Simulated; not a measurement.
# TbZr3H: what a guessed cell relaxes into

The task: take a trial cell of TbZr3H to zero force and stress.

Method: DFT PBE, scalar-relativistic, plane waves, PAW; 4f electrons in the core of a trivalent norm-conserving potential.

1 further run of the same task is left out (it didn't finish). Runs told in other sessions of the task aren't counted.

## 1. The starting structure

The structure is cubic, space group Pm-3m (No. 221). The conventional cell has a = 4.091 Å, b = 4.091 Å, c = 4.091 Å, α = 90.00°, β = 90.00°, γ = 90.00°. Tb (site symmetry m-3m) has 12 Zr at 2.89 Å in its first shell of neighbours. Zr (site symmetry 4/mmm) has 2 H at 2.05 Å in its first shell of neighbours. Around H (site symmetry m-3m) lie 6 Zr at 2.05 Å.

Structure file:

```xyz
5
Lattice="4.0915 0.0000 0.0000 0.0000 4.0915 0.0000 0.0000 0.0000 4.0915" Properties=species:S:1:pos:R:3 pbc="T T T"
Tb    2.0457    2.0457    2.0457
Zr    2.0457    0.0000    0.0000
Zr    0.0000    2.0457    0.0000
Zr    0.0000    0.0000    2.0457
H     0.0000    0.0000    0.0000
```

A structure generator made this guess: species swapped into a database cell of KTaO3 (Pm-3m, No. 221), with Tb on the K sites, H on the Ta sites and Zr on the O sites. Lengths come from tabulated atomic sizes and are only a guess.

## 2. A first look at the guess

The input, input.yaml:

```yaml
crystal:
  lattice:
    - [4.09149851, 0.0, 0.0]
    - [0.0, 4.09149851, 0.0]
    - [0.0, 0.0, 4.09149851]
  atoms:
    - { symbol: Tb, position: [0.5, 0.5, 0.5] }
    - { symbol: Zr, position: [0.5, 0.0, 0.0] }
    - { symbol: Zr, position: [0.0, 0.5, 0.0] }
    - { symbol: Zr, position: [0.0, 0.0, 0.5] }
    - { symbol: H, position: [0.0, 0.0, 0.0] }
basis:
  ecutwfc: 690
kpoints:
  mp_grid: { grid: [4, 4, 4] }
hamiltonian:
  xc: pbe
  pseudopotentials:
    kind: paw
    paw: { Tb: "pseudopotentials/pbe/nc/lanthanide_3plus/Tb.nc.paw" }
scf:
  occupations: { method: gaussian, width: 0.1 }
  lower_state_search: "off"
output:
  forces: true
  stress: true
  eigenvalues: true
```

Launch:

```
$ dft run input.yaml --threads 1 --pin off --max-ram 2560MiB --backend cpu --events-out ev --progress --plain --runs-dir out
```

Output, cut to the lines that bear on the results:

```text
[...]
SCF converged after 6 iterations
Free energy (F): -13723.709285 eV
[...]
E sigma→0 (E₀):  -13723.699592 eV
Entropy (-TS):   -0.019386 eV (-3.877 meV/atom)
Fermi energy:    20.132990 eV
[...]
--- Forces (eV/Å), atoms counted from 1 ---
  atom   1  Tb     0.00000000     0.00000000     0.00000000
  atom   2  Zr    -0.00000000    -0.00000000     0.00000000
  atom   3  Zr     0.00000000     0.00000000     0.00000000
  atom   4  Zr     0.00000000     0.00000000    -0.00000000
  atom   5  H     -0.00000000    -0.00000000     0.00000000
[...]
--- Stress (GPa, compression-positive) ---
       59.355431      -0.000000       0.000000
        0.000000      59.355431      -0.000000
        0.000000      -0.000000      59.355431
  P = ⅓ Tr σ = 59.3554 GPa (593.554 kbar)
--- Band table (eV; the first three rows and the last of 10) ---
[...]
```

Run time: 2.8 s. Hardware: 1 thread of Arm Neoverse V1, shared host; peak memory 0.34 GiB.

The probe gives pressure 59.4 GPa, largest force 0.00 eV/Å, gap on this mesh none (metal). A guess like this is first relaxed loosely on the coarse mesh.

(Part 1 of 3 ends here.)
